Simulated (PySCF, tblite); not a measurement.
# C₅H₁₅NSeSi: geometry, infrared bands and NMR shifts

Aim: predict the infrared bands and NMR shifts of C₅H₁₅NSeSi (`CC[Se]C[C@H](C)[SiH2]N`).

Computed with tblite 0.8.0 and PySCF 2.14.0, with density-fitted response routines of our own, on a single molecule in the gas phase. Atoms count from 0, in the outputs and in this text.

### 1 The molecule as given

23 atoms, charge 0, multiplicity 1; geometry from: force field or distance geometry start.

Bonds of the start (Å): C0–C1 1.54, C1–Se2 1.93, Se2–C3 1.95, C3–C4 1.49, C4–C5 1.53, C4–Si6 1.87, Si6–N7 1.79, C0–H8 1.10, C0–H9 1.11, C0–H10 1.09, C1–H11 1.12, C1–H12 1.08, C3–H13 1.12, C3–H14 1.11, C4–H15 1.11, C5–H16 1.11, C5–H17 1.11, C5–H18 1.11, Si6–H19 1.45, Si6–H20 1.48, N7–H21 1.02, N7–H22 1.05.

### 2 Optimising the geometry with GFN2-xTB

What the job is given:

```
{"job": {"kind": "relax", "xc": "GFN2-xTB", "basis": "xTB"}, "charge": 0, "multiplicity": 1}
C      4.017800    -0.039700    -0.047200
C      2.594400     0.543200    -0.057800
Se     1.528800    -0.389900     1.258200
C      0.004100    -1.180300     0.326000
C     -0.910700    -0.058200    -0.037900
C     -1.310000     0.610500     1.274300
Si    -2.537000    -0.653900    -0.750900
N     -3.520700     0.810600    -1.028200
H      4.062700    -0.844800    -0.799800
H      4.241100    -0.500100     0.938400
H      4.760700     0.738700    -0.210600
H      2.697400     1.611600     0.251100
H      2.163700     0.488700    -1.042400
H     -0.488600    -1.952800     0.967100
H      0.348300    -1.732900    -0.573700
H     -0.406800     0.681400    -0.687700
H     -0.578300     1.387500     1.569200
H     -1.426500    -0.182700     2.038200
H     -2.318100     1.043400     1.085300
H     -2.392300    -1.469700    -1.937800
H     -3.190400    -1.427600     0.328100
H     -2.985800     1.672600    -0.904500
H     -4.358500     0.871200    -0.401400
```

Started as:

```console
OMP_NUM_THREADS=1 python probes_run.py task.json out
```

The driver reads the jobs from task.json and runs them one after another.

Log:

```text
step      E/eV     max force
  0    -711.67511    1.507
  1    -711.86916    0.957
  2    -711.97077    0.743
  3    -712.01904    0.627
  4    -712.07934    0.473
  5    -712.11356    0.435
  6    -712.14593    0.373
  7    -712.17332    0.359
  8    -712.19871    0.412
  9    -712.22401    0.396
 10    -712.24955    0.423
 11    -712.27184    0.341
 12    -712.29083    0.384
 13    -712.30624    0.363
 14    -712.31956    0.247
 15    -712.33248    0.247
 16    -712.34408    0.256
 17    -712.35368    0.259
 18    -712.36151    0.218
 19    -712.36852    0.172
 20    -712.37563    0.189
 21    -712.38231    0.215
 22    -712.38802    0.168
 23    -712.39354    0.191
 24    -712.39971    0.173
 25    -712.40654    0.209
 26    -712.41361    0.196
 27    -712.42036    0.196
 28    -712.42663    0.174
 29    -712.43306    0.199
 30    -712.44033    0.218
 31    -712.44759    0.208
 32    -712.45369    0.199
 33    -712.45648    0.390
 34    -712.46223    0.154
 35    -712.46682    0.130
 36    -712.47526    0.174
 37    -712.48097    0.257
 38    -712.48687    0.232
 39    -712.49731    0.184
 40    -712.50445    0.224
 41    -712.51193    0.260
 42    -712.51261    0.720
 43    -712.52041    0.195
 44    -712.52379    0.110
 45    -712.52556    0.065
 46    -712.52726    0.097
 47    -712.52805    0.088
 48    -712.52920    0.044
 49    -712.52966    0.036
 50    -712.52997    0.032
 51    -712.53025    0.028
 52    -712.53064    0.034
 53    -712.53105    0.039
 54    -712.53144    0.047
 55    -712.53187    0.047
 56    -712.53246    0.051
 57    -712.53327    0.065
 58    -712.53412    0.068
 59    -712.53481    0.059
 60    -712.53540    0.061
 61    -712.53612    0.066
 62    -712.53705    0.068
 63    -712.53799    0.066
 64    -712.53877    0.063
 65    -712.53956    0.060
 66    -712.54064    0.062
 67    -712.54204    0.073
 68    -712.54330    0.069
 69    -712.54409    0.052
 70    -712.54458    0.053
 71    -712.54511    0.075
 72    -712.54580    0.070
 73    -712.54708    0.061
 74    -712.54759    0.059
 75    -712.54883    0.072
 76    -712.55037    0.092
 77    -712.55230    0.083
 78    -712.55360    0.059
 79    -712.55431    0.060
 80    -712.55489    0.063
 81    -712.55564    0.067
 82    -712.55639    0.064
 83    -712.55700    0.052
 84    -712.55746    0.036
 85    -712.55783    0.045
 86    -712.55846    0.053
 87    -712.55896    0.054
 88    -712.55941    0.055
 89    -712.55984    0.047
 90    -712.56037    0.056
 91    -712.56088    0.054
 92    -712.56130    0.039
 93    -712.56164    0.037
 94    -712.56201    0.035
 95    -712.56242    0.045
 96    -712.56284    0.040
 97    -712.56323    0.039
 98    -712.56362    0.038
 99    -712.56397    0.036
100    -712.56426    0.039
101    -712.56450    0.033
102    -712.56472    0.032
103    -712.56497    0.032
104    -712.56523    0.040
105    -712.56551    0.038
106    -712.56586    0.038
107    -712.56625    0.041
108    -712.56658    0.031
109    -712.56677    0.056
110    -712.56688    0.026
111    -712.56699    0.022
112    -712.56713    0.022
113    -712.56726    0.030
114    -712.56737    0.033
115    -712.56747    0.025
116    -712.56755    0.020
117    -712.56764    0.019
118    -712.56772    0.018
119    -712.56782    0.027
120    -712.56793    0.023
121    -712.56805    0.021
122    -712.56816    0.017
123    -712.56825    0.017
124    -712.56832    0.017
125    -712.56838    0.015
126    -712.56843    0.013
127    -712.56848    0.015
128    -712.56853    0.016
129    -712.56858    0.014
130    -712.56863    0.012
131    -712.56868    0.013
132    -712.56873    0.020
133    -712.56882    0.024
134    -712.56894    0.028
135    -712.56910    0.025
136    -712.56931    0.036
137    -712.56951    0.036
138    -712.56967    0.028
139    -712.56978    0.021
140    -712.56989    0.032
141    -712.57001    0.039
142    -712.57018    0.033
143    -712.57031    0.021
144    -712.57044    0.023
145    -712.57056    0.027
146    -712.57067    0.027
147    -712.57079    0.023
148    -712.57086    0.031
149    -712.57095    0.027
150    -712.57104    0.023
151    -712.57121    0.027
152    -712.57133    0.028
153    -712.57147    0.026
154    -712.57157    0.024
155    -712.57166    0.017
156    -712.57173    0.024
157    -712.57180    0.021
158    -712.57184    0.016
159    -712.57188    0.015
160    -712.57192    0.012
161    -712.57197    0.014
162    -712.57203    0.017
163    -712.57208    0.021
164    -712.57215    0.021
165    -712.57223    0.018
166    -712.57232    0.018
167    -712.57239    0.017
168    -712.57245    0.014
169    -712.57249    0.014
170    -712.57253    0.014
171    -712.57256    0.014
172    -712.57261    0.015
173    -712.57266    0.016
174    -712.57271    0.016
175    -712.57275    0.013
176    -712.57279    0.014
177    -712.57284    0.016
178    -712.57291    0.016
179    -712.57299    0.020
180    -712.57309    0.025
181    -712.57323    0.027
182    -712.57341    0.034
183    -712.57364    0.037
184    -712.57385    0.032
185    -712.57403    0.025
186    -712.57417    0.023
187    -712.57429    0.021
188    -712.57441    0.021
189    -712.57448    0.035
190    -712.57461    0.033
191    -712.57471    0.024
192    -712.57488    0.026
193    -712.57494    0.026
194    -712.57508    0.022
195    -712.57516    0.017
196    -712.57523    0.025
197    -712.57531    0.015
198    -712.57536    0.014
199    -712.57542    0.017
200    -712.57546    0.018
201    -712.57554    0.019
202    -712.57563    0.022
203    -712.57570    0.029
204    -712.57577    0.024
205    -712.57584    0.023
206    -712.57599    0.023
207    -712.57615    0.023
208    -712.57630    0.027
209    -712.57643    0.025
210    -712.57651    0.035
211    -712.57666    0.026
212    -712.57687    0.020
213    -712.57706    0.019
214    -712.57712    0.021
215    -712.57718    0.019
216    -712.57723    0.013
217    -712.57727    0.012
218    -712.57729    0.011
219    -712.57731    0.008
```

Relaxation path: (not every step is listed)

```csv
step,energy from step 0 (eV),largest force (eV/Å)
0,0.0000,1.5070
1,-0.1940,0.9570
2,-0.2957,0.7431
3,-0.3439,0.6273
4,-0.4042,0.4725
5,-0.4384,0.4354
6,-0.4708,0.3732
7,-0.4982,0.3591
8,-0.5236,0.4125
28,-0.7515,0.1741
48,-0.8541,0.0436
68,-0.8682,0.0693
88,-0.8843,0.0547
108,-0.8915,0.0312
128,-0.8934,0.0157
148,-0.8958,0.0306
168,-0.8973,0.0136
188,-0.8993,0.0215
208,-0.9012,0.0275
214,-0.9020,0.0215
215,-0.9021,0.0193
216,-0.9021,0.0134
217,-0.9022,0.0117
218,-0.9022,0.0112
219,-0.9022,0.0081
```

Distances of close pairs at the start and the end, largest changes first:

```
   bond  before (Å)  after (Å)  change (Å)
 Si6–N7       1.786      1.720      -0.065
 C1–Se2       1.933      1.978      +0.045
 N7–H22       1.048      1.006      -0.042
 C4–Si6       1.873      1.910      +0.037
 Se2–C3       1.954      1.982      +0.028
 C3–H13       1.118      1.091      -0.027
Si6–H19       1.447      1.475      +0.027
 C5–H18       1.113      1.087      -0.026
```

The end geometry stands in the next job.

### 3 Vibrational analysis with GFN2-xTB

What the job is given:

```
{"job": {"kind": "ir", "xc": "GFN2-xTB", "basis": "xTB"}, "charge": 0, "multiplicity": 1}
C      4.014715     0.260368    -0.126221
C      2.536026     0.007091    -0.342489
Se     1.724242    -0.864170     1.236862
C     -0.055027    -1.221422     0.439001
C     -0.939093    -0.002920     0.288979
C     -1.315607     0.561575     1.652324
Si    -2.484207    -0.465518    -0.734275
N     -3.417154     0.975496    -0.847876
H      4.540376    -0.676617     0.048350
H      4.168844     0.905358     0.737248
H      4.443923     0.743207    -1.002959
H      2.000142     0.943535    -0.510526
H      2.366953    -0.661962    -1.189017
H     -0.514112    -1.955051     1.103026
H      0.151761    -1.698347    -0.520983
H     -0.378872     0.765309    -0.256415
H     -0.416917     0.789866     2.228577
H     -1.902261    -0.161167     2.216015
H     -1.900458     1.471702     1.547463
H     -2.030342    -1.039103    -2.014625
H     -3.321752    -1.433561    -0.028175
H     -2.962592     1.848048    -1.064418
H     -4.313339     0.935266    -1.303911
```

Log:

```text
mode    cm-1     km/mol
  1      16.5      0.64
  2      35.9      0.07
  3      42.5      0.14
  4      66.7      0.99
  5     119.3      0.23
  6     156.1      0.60
  7     181.5      0.96
  8     201.1      7.89
  9     214.2      6.83
 10     218.6      0.10
 11     224.6      1.74
 12     277.6      1.05
 13     311.7      2.72
 14     391.7      2.74
 15     505.3     60.61
 16     531.6    213.20
 17     545.2     45.75
 18     578.3      2.09
 19     585.0      8.71
 20     707.3     25.39
 21     717.6    165.21
 22     771.0      6.61
 23     794.8    110.33
 24     804.1      8.44
 25     834.9    319.36
 26     908.1    172.84
 27     946.7     44.54
 28     987.6      0.46
 29    1002.6      4.06
 30    1011.2      4.29
 31    1058.7      4.23
 32    1079.4      1.66
 33    1126.3      8.68
 34    1170.9     10.94
 35    1211.9     29.12
 36    1220.6      1.55
 37    1228.4     43.82
 38    1256.7     60.20
 39    1312.1      3.09
 40    1405.2      6.69
 41    1416.0      4.40
 42    1432.6      0.33
 43    1444.2      3.87
 44    1486.5      4.69
 45    1493.0      1.98
 46    1496.5      2.87
 47    1501.5      1.60
 48    1520.9     52.19
 49    2158.3    374.82
 50    2273.7    254.63
 51    2910.8     41.15
 52    2944.4     16.54
 53    2947.7     37.27
 54    2951.1     25.33
 55    2972.2     27.22
 56    2980.4     49.76
 57    3013.7     43.02
 58    3023.6     24.34
 59    3024.4     37.13
 60    3029.6     14.13
 61    3040.4     27.86
 62    3475.0      4.20
 63    3512.0      1.82
```

Which atoms move in the most intense modes:

```csv
cm⁻¹,km/mol,atoms
505,60.6,"H21 31 %, H22 27 %, H20 12 %, H19 10 %"
532,213.2,"H19 20 %, H20 18 %, H22 15 %, Si6 14 %"
718,165.2,"H19 45 %, H20 29 %"
795,110.3,"H20 48 %, H19 38 %"
835,319.4,"H21 28 %, H22 24 %, H19 13 %, Si6 12 %"
908,172.8,"N7 48 %, Si6 38 %"
2158,374.8,H19 96 %
2274,254.6,H20 96 %
```

### 4 Shielding tensors: PBE0/pcSseg-1

Settings changed since step 3:

```diff
@@ -1,2 +1,2 @@
-{"job": {"kind": "ir", "xc": "GFN2-xTB", "basis": "xTB"}, "charge": 0, "multiplicity": 1}
+{"job": {"kind": "nmr", "xc": "PBE0", "basis": "pcSseg-1"}, "charge": 0, "multiplicity": 1}
 C      4.014715     0.260368    -0.126221
```

Level: GIAO PBE0/pcSseg-1 NMR shielding, non-relativistic, gas phase.

Log:

```text
coarse grid: 81848 points
cycle   1  E = -2944.2880918665  dE = -5.036e-01  |g| = 8.394e-01  |ddm| = 4.255e+00
cycle   2  E = -2944.2562913512  dE =  3.180e-02  |g| = 7.639e-01  |ddm| = 1.091e+00
cycle   3  E = -2944.3606666917  dE = -1.044e-01  |g| = 1.772e-01  |ddm| = 7.890e-01
cycle   4  E = -2944.3676691199  dE = -7.002e-03  |g| = 3.288e-02  |ddm| = 1.963e-01
cycle   5  E = -2944.3678753706  dE = -2.063e-04  |g| = 9.364e-03  |ddm| = 3.529e-02
cycle   6  E = -2944.3678955077  dE = -2.014e-05  |g| = 1.571e-03  |ddm| = 8.505e-03
cycle   7  E = -2944.3678959332  dE = -4.255e-07  |g| = 5.492e-04  |ddm| = 1.796e-03
final grid: 172616 points
cycle   8  E = -2944.3678604868  dE = -7.653e-08  |g| = 7.299e-04  |ddm| = 2.748e-03
cycle   9  E = -2944.3678603740  dE =  1.128e-07  |g| = 1.006e-03  |ddm| = 1.506e-03
cycle  10  E = -2944.3678606169  dE = -2.429e-07  |g| = 6.613e-05  |ddm| = 8.860e-04
cycle  11  E = -2944.3678606180  dE = -1.071e-09  |g| = 1.375e-05  |ddm| = 8.186e-05
cycle  12  E = -2944.3678606180  dE = -4.275e-11  |g| = 4.682e-06  |ddm| = 1.863e-05
converged SCF energy = -2944.3678606180

GIAO shielding tensors (ppm)
atom      isotropic    diamagn.    paramagn.     s11        s22        s33       span
  0 C      172.327     243.637     -71.310    161.180    166.371    189.429     28.249
  1 C      156.533     250.770     -94.237    125.672    167.983    175.944     50.272
  2 Se    1604.721    2999.835   -1395.114   1233.930   1426.010   2154.223    920.294
  3 C      144.554     250.237    -105.683    126.292    146.938    160.432     34.140
  4 C      164.827     252.214     -87.388    155.587    163.052    175.840     20.253
  5 C      169.299     248.126     -78.827    156.748    165.309    185.842     29.093
  6 Si     375.239     880.705    -505.465    347.043    350.059    428.616     81.573
  7 N      262.244     316.024     -53.781    225.003    261.327    300.400     75.397
  8 H       30.302      27.592       2.710     25.229     28.832     36.846     11.617
  9 H       30.472      28.254       2.218     25.284     29.150     36.981     11.697
 10 H       30.185      26.523       3.662     24.918     27.016     38.621     13.702
 11 H       28.758      34.111      -5.353     21.530     30.154     34.590     13.060
 12 H       29.389      33.126      -3.737     23.311     28.891     35.966     12.655
 13 H       29.684      33.075      -3.391     22.828     29.712     36.513     13.685
 14 H       28.765      33.832      -5.067     20.996     30.457     34.843     13.847
 15 H       30.759      36.067      -5.308     25.171     32.498     34.608      9.438
 16 H       29.240      31.195      -1.955     22.660     30.991     34.069     11.409
 17 H       31.222      31.078       0.144     27.286     28.248     38.133     10.847
 18 H       30.247      30.920      -0.673     24.865     28.923     36.953     12.089
 19 H       26.834      30.803      -3.969     22.745     26.216     31.542      8.797
 20 H       27.352      30.189      -2.837     24.093     26.121     31.842      7.748
 21 H       31.849      32.655      -0.806     23.874     30.010     41.663     17.789
 22 H       31.715      27.427       4.289     23.588     26.773     44.784     21.196
```

Run time: 2.8 min. Hardware: 1 thread of Intel Xeon at 2.50GHz, shared host; peak memory 1.1 GiB.

Shifts follow as δ = σ(reference) − σ, with reference shieldings (ppm) from runs at the same level and on the same kind of geometry: 1H TMS 31.72, 13C TMS 186.9, 29Si TMS 349.2, 15N NH3 267.7, 77Se Me2Se 1758. The references are single molecules in the gas phase, so shifts against H2O, NH3, PH3, H3PO4 or CFCl3 are not on the usual liquid scales and can be off by tens of ppm. Atoms listed in one row are averaged.

| atoms | environment | σ (ppm) | δ (ppm) |
| --- | --- | --- | --- |
| C3 | sp3 CH2 bonded to Se | 144.6 | 42.4 |
| C1 | sp3 CH2 bonded to Se | 156.5 | 30.4 |
| C4 | sp3 CH bonded to Si | 164.8 | 22.1 |
| C5 | methyl carbon | 169.3 | 17.6 |
| C0 | methyl carbon | 172.3 | 14.6 |
| H19 | hydrogen on a silicon bonded to C, N | 26.83 | 4.88 |
| H20 | hydrogen on a silicon bonded to C, N | 27.35 | 4.36 |
| H11 | hydrogen on an sp3 CH2 bonded to Se | 28.76 | 2.96 |
| H14 | hydrogen on an sp3 CH2 bonded to Se | 28.77 | 2.95 |
| H12 | hydrogen on an sp3 CH2 bonded to Se | 29.39 | 2.33 |
| H13 | hydrogen on an sp3 CH2 bonded to Se | 29.68 | 2.03 |
| H16, H17, H18 | hydrogen on a methyl carbon | 30.24 | 1.48 |
| H8, H9, H10 | hydrogen on a methyl carbon | 30.32 | 1.40 |
| H15 | hydrogen on an sp3 CH bonded to Si | 30.76 | 0.96 |
| H21, H22 | hydrogen on a nitrogen bonded to Si | 31.78 | -0.07 |
| Se2 | selenium bonded to 2 C | 1605 | 154 |
| Si6 | silicon bonded to C, N, 2 H | 375.2 | -26.1 |
| N7 | nitrogen bonded to Si, 2 H | 262.2 | 5.5 |

Charges from the same density, by scheme (e):

```
atoms  Mulliken    IAO  Hirshfeld  ESP fit
   C0     -0.26  -0.42      -0.12    -0.33
   C1     -0.34  -0.35      -0.08    -0.19
  Se2     -0.11   0.08       0.03    -0.12
   C3     -0.27  -0.35      -0.08    -0.60
   C4     -0.57  -0.37      -0.11     0.16
   C5     -0.21  -0.41      -0.13    -0.03
  Si6      0.78   0.89       0.37     0.56
   N7     -0.63  -0.84      -0.31    -1.04
```

Mayer bond orders: C0–C1 1.05, C1–Se2 1.00, Se2–C3 1.03, C3–C4 0.99, C4–C5 1.03, C4–Si6 0.86, Si6–N7 1.04.

### 5 What came out

| quantity | value |
| --- | --- |
| strongest single infrared mode (GFN2-xTB) | 2158 cm⁻¹, 375 km/mol |
| zero-point energy (GFN2-xTB) | 118.4 kcal/mol |
| 13C shifts against TMS (PBE0/pcSseg-1) | 42.4, 30.4, 22.1, 17.6, 14.6 ppm |
| 1H shifts against TMS (PBE0/pcSseg-1, means over atoms taken as alike) | 4.88, 4.36, 2.96, 2.95, 2.33, 2.03, 1.48, 1.40, 0.96, -0.07 ppm |
| 77Se shifts against Me2Se (PBE0/pcSseg-1) | 154 ppm |
| 29Si shifts against TMS (PBE0/pcSseg-1) | -26.1 ppm |
| 15N shifts against NH3 (PBE0/pcSseg-1) | 5.5 ppm |

**Reading.** The optimisation took 219 steps and gained 0.902 eV; among the close pairs (by a distance rule), Si6–N7 changed most, from 1.786 to 1.720 Å. All 63 modes are real, so the xTB geometry is a minimum. The strongest single mode, at 2158 cm⁻¹, moves mainly H19. GFN2-xTB is a fitted tight-binding method: band positions and strengths are rough. Its intensities can rank the bands wrongly. At PBE0/pcSseg-1: The widest tensor belongs to Se2: span 920 ppm, with a paramagnetic part of -1395 ppm. Spin-orbit coupling is left out, which matters for shieldings and couplings at and beside the heavy atoms.
